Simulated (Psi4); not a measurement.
**HSE06/def2-SVP (core potential) run of InSiNH6 (SMILES N[SiH2][InH2])**

What is the vertical singlet–triplet gap of InSiNH6 at HSE06/def2-SVP (core potential)? Input form: a Python script.

Program for the calculation: Psi4 1.11.

4 further runs of the same task are left out: 4 that didn't finish. Runs told in other sessions of the task aren't counted.

## (1) The molecule

The species is InSiNH6 (9 atoms), meant as a singlet with charge 0. SMILES: `N[SiH2][InH2]`. The coordinates come from a PBE0-D4/def2-TZVP relaxation. This is one conformer, not always the lowest.

Bond lengths: N1–Si2 1.729 Å, Si2–In3 2.572 Å, N1–H4 1.007 Å, N1–H5 1.008 Å, Si2–H6 1.491 Å, Si2–H7 1.501 Å, In3–H8 1.735 Å, In3–H9 1.730 Å. Some angles: N1–Si2–In3 109.0°, N1–Si2–H6 107.5°, N1–Si2–H7 115.0°, In3–Si2–H6 111.6°, In3–Si2–H7 108.8°, Si2–N1–H4 119.3°, Si2–N1–H5 120.1°, Si2–In3–H8 120.6°, Si2–In3–H9 122.7°, H6–Si2–H7 104.9°.

## (2) Energy and gradient at HSE06/def2-SVP (core potential)

Contents of run.py:

```python
import psi4

psi4.set_memory(2200000000)
psi4.set_num_threads(1)
psi4.core.set_output_file('output.dat', False)

geom = psi4.geometry("""
0 1
N     -0.891500     0.591400    -1.336400
Si     0.373800     0.744000    -0.168700
In     0.267200    -1.255400     1.446100
H     -1.095600    -0.314200    -1.726600
H     -1.035700     1.316000    -2.022500
H      0.170000     2.036500     0.545200
H      1.758900     0.832100    -0.740700
H     -0.551200    -2.716800     0.991900
H      1.004100    -1.233700     3.011600
units angstrom
symmetry c1
no_reorient
no_com
""")

options = {'basis': 'def2-SVP', 'puream': True, 'e_convergence': 1e-09, 'd_convergence': 1e-08, 'scf_type': 'pk', 'dft_radial_points': 99, 'dft_spherical_points': 590}
psi4.set_options(options)

e_tot, wfn = psi4.gradient('hse06', return_wfn=True)
psi4.oeprop(wfn, 'DIPOLE', 'MAYER_INDICES', 'WIBERG_LOWDIN_INDICES', title='HSE06')
print('gradient / Eh bohr^-1')
print(e_tot.np.round(6))
print(f'energy = {wfn.energy():.10f} Eh')
```

On the command line:

```bash
$ python run.py
```

output.dat, shortened:

```text
[...]
    !!!  WARNING: ECP capability is in beta. Please check occupations closely.  !!!
[...]
  Running in c1 symmetry.
[...]
  Nuclear repulsion =  171.526686821222199
[...]
  Multiplicity = 1
[...]
  Nalpha       = 24
  Nbeta        = 24
[...]
    Number of basis functions: 88
[...]
   @RKS iter   1:  -537.41401747152452   -8.83175e-01   8.19404e-03 DIIS/ADIIS
[...]
   @RKS iter  12:  -537.66292361983847   -2.18279e-11   3.00689e-09 DIIS
[...]
    Orbital Energies [Eh]
    ---------------------
    Doubly Occupied:
       1A    -66.230989     2A    -14.353141     3A     -5.314219
       4A     -4.697554     5A     -3.651718     6A     -3.651141
       7A     -3.650593     8A     -3.099049     9A     -3.087110
      10A     -3.086733    11A     -0.840800    12A     -0.768592
      13A     -0.762192    14A     -0.761329    15A     -0.759086
      16A     -0.755850    17A     -0.526490    18A     -0.485687
      19A     -0.410384    20A     -0.386150    21A     -0.339679
      22A     -0.277917    23A     -0.259435    24A     -0.236331
[...]
  @RKS Final Energy:  -537.66292361983847
   => Energetics <=
    Nuclear Repulsion Energy =            171.5266868212221993
    One-Electron Energy =               -1155.8470889123714187
    Two-Electron Energy =                 482.7889096846374741
    DFT Exchange-Correlation Energy =     -36.1314312133267279
    Empirical Dispersion Energy =           0.0000000000000000
    VV10 Nonlocal Energy =                  0.0000000000000000
    Total Energy =                       -537.6629236198384660
[...]
  -Total Gradient:
     Atom            X                  Y                   Z
    ------   -----------------  -----------------  -----------------
       1        0.003107705590     0.000311837500    -0.002242578911
       2       -0.002172777347    -0.000252091951    -0.001277346334
       3        0.000031098968    -0.000132917618    -0.000045006747
       4        0.001198604695     0.005035665220     0.002618056894
       5        0.001029065928    -0.004170976882     0.003900733197
       6       -0.000028174114    -0.002462014975    -0.001876342870
       7       -0.003245055572    -0.000112631396     0.000419269126
       8        0.001077272158     0.001839091717     0.000610995248
       9       -0.000999853320    -0.000058401686    -0.002116626181
[...]
 Multipole Moments:
 ------------------------------------------------------------------------------------
     Multipole            Electronic (a.u.)      Nuclear  (a.u.)        Total (a.u.)
 ------------------------------------------------------------------------------------
 L = 1.  Multiply by 2.5417464519 to convert [e a0] to [Debye]
 Dipole X            :         -9.3076930            9.1734865           -0.1342065
 Dipole Y            :         22.4760596          -22.4644973            0.0115623
 Dipole Z            :        -35.9175236           35.3575317           -0.5599919
 Magnitude           :                                                    0.5759653
[...]
```

Standard output:

```text
gradient / Eh bohr^-1
[[ 3.108e-03  3.120e-04 -2.243e-03]
 [-2.173e-03 -2.520e-04 -1.277e-03]
 [ 3.100e-05 -1.330e-04 -4.500e-05]
 [ 1.199e-03  5.036e-03  2.618e-03]
 [ 1.029e-03 -4.171e-03  3.901e-03]
 [-2.800e-05 -2.462e-03 -1.876e-03]
 [-3.245e-03 -1.130e-04  4.190e-04]
 [ 1.077e-03  1.839e-03  6.110e-04]
 [-1.000e-03 -5.800e-05 -2.117e-03]]
energy = -537.6629236198 Eh
```

Run time: 37 s. Hardware: 1 thread of Intel Xeon 6975P-C (Granite Rapids), shared host; peak memory 1.4 GiB.

## (3) The triplet, same level

Contents of job.py:

```python
import psi4

psi4.set_memory('2200 MB')
psi4.set_num_threads(1)
psi4.set_output_file('output.dat', False)

m = psi4.geometry("""
0 3
N     -0.891500     0.591400    -1.336400
Si     0.373800     0.744000    -0.168700
In     0.267200    -1.255400     1.446100
H     -1.095600    -0.314200    -1.726600
H     -1.035700     1.316000    -2.022500
H      0.170000     2.036500     0.545200
H      1.758900     0.832100    -0.740700
H     -0.551200    -2.716800     0.991900
H      1.004100    -1.233700     3.011600
symmetry c1
""")

options = {'reference': 'uks', 'puream': True, 'e_convergence': 1e-09, 'd_convergence': 1e-08, 'scf_type': 'pk', 'dft_radial_points': 99, 'dft_spherical_points': 590, 'maxiter': 100}
psi4.set_options(options)

e_tot = psi4.gradient('hse06/def2-SVP', molecule=m)
print('gradient / Eh bohr^-1')
print(e_tot.np.round(6))
```

On the command line:

```bash
$ python job.py
```

output.dat, shortened:

```text
[...]
  Running in c1 symmetry.
[...]
  Nuclear repulsion =  171.526686821222199
[...]
  Multiplicity = 3
[...]
  Nalpha       = 25
  Nbeta        = 23
[...]
    Number of basis functions: 88
[...]
   @UKS iter   1:  -537.30511204373965   -7.81562e-01   7.95129e-03 ADIIS/DIIS
[...]
   @UKS iter  17:  -537.53879751542217    8.75389e-12   4.41007e-09 DIIS
[...]
   @S^2 Observed:                2.003257990E+00
[...]
  @UKS Final Energy:  -537.53879751542217
   => Energetics <=
    Nuclear Repulsion Energy =            171.5266868212221993
    One-Electron Energy =               -1154.6860408024392655
    Two-Electron Energy =                 481.6898576596263410
    DFT Exchange-Correlation Energy =     -36.0693011938314640
    Empirical Dispersion Energy =           0.0000000000000000
    VV10 Nonlocal Energy =                  0.0000000000000000
    Total Energy =                       -537.5387975154221749
  UHF NO Occupations:
  HONO-2 :   23  A 1.9993566
  HONO-1 :   24  A 1.0000000
[...]
 Multipole Moments:
 ------------------------------------------------------------------------------------
     Multipole            Electronic (a.u.)      Nuclear  (a.u.)        Total (a.u.)
 ------------------------------------------------------------------------------------
 L = 1.  Multiply by 2.5417464519 to convert [e a0] to [Debye]
 Dipole X            :          6.8225381           -6.9317618           -0.1092237
 Dipole Y            :        -40.7562722           41.6890252            0.9327530
 Dipole Z            :         42.6331154          -44.1356534           -1.5025379
 Magnitude           :                                                    1.7718855
[...]
  -Total Gradient:
     Atom            X                  Y                   Z
    ------   -----------------  -----------------  -----------------
       1       -0.009932591623     0.007595206341    -0.008022390274
       2        0.006252607149    -0.022218406145     0.013826697442
       3        0.002854603038     0.025447882765    -0.021678929858
       4       -0.000268170715     0.006724092592     0.004857156317
       5        0.006144651431    -0.008488708061     0.000293272181
       6       -0.000114659415    -0.000428391103    -0.003238213325
       7       -0.003289924860     0.007882878472    -0.000010899879
       8        0.002651160171    -0.005226518710     0.011508730390
       9       -0.004297343651    -0.011281037831     0.002448299576
[...]
```

The script printed:

```text
gradient / Eh bohr^-1
[[-9.9330e-03  7.5950e-03 -8.0220e-03]
 [ 6.2530e-03 -2.2218e-02  1.3827e-02]
 [ 2.8550e-03  2.5448e-02 -2.1679e-02]
 [-2.6800e-04  6.7240e-03  4.8570e-03]
 [ 6.1450e-03 -8.4890e-03  2.9300e-04]
 [-1.1500e-04 -4.2800e-04 -3.2380e-03]
 [-3.2900e-03  7.8830e-03 -1.1000e-05]
 [ 2.6510e-03 -5.2270e-03  1.1509e-02]
 [-4.2970e-03 -1.1281e-02  2.4480e-03]]
```

Wall time 59 s (1 thread of Intel Xeon 6975P-C (Granite Rapids), shared host); peak memory 1.4 GiB.

## (4) Outcome

At HSE06/def2-SVP (core potential):

```
                                        quantity          value
                           singlet: total energy  -537.66292 Eh
                          singlet: dipole moment         1.46 D
                            singlet: HOMO energy       -6.43 eV
                            singlet: LUMO energy       -2.30 eV
                          singlet: HOMO–LUMO gap        4.13 eV
               singlet: largest force on an atom     0.298 eV/Å
                           triplet: total energy  -537.53880 Eh
                          triplet: dipole moment         4.50 D
     triplet: HOMO energy (highest over α and β)       -3.32 eV
                                   triplet: ⟨S²⟩          2.003
               triplet: largest force on an atom     1.725 eV/Å
vertical energy of the triplet above the singlet       3.378 eV
```

In words: At this shape the triplet lies 3.38 eV (326 kJ/mol) above the singlet. The largest force (singlet) is 0.30 eV/Å: the shape isn't a stationary point for this species at this level. With no_com the log's rotational constants are taken about the origin, not the centre of mass, so they aren't the molecule's.
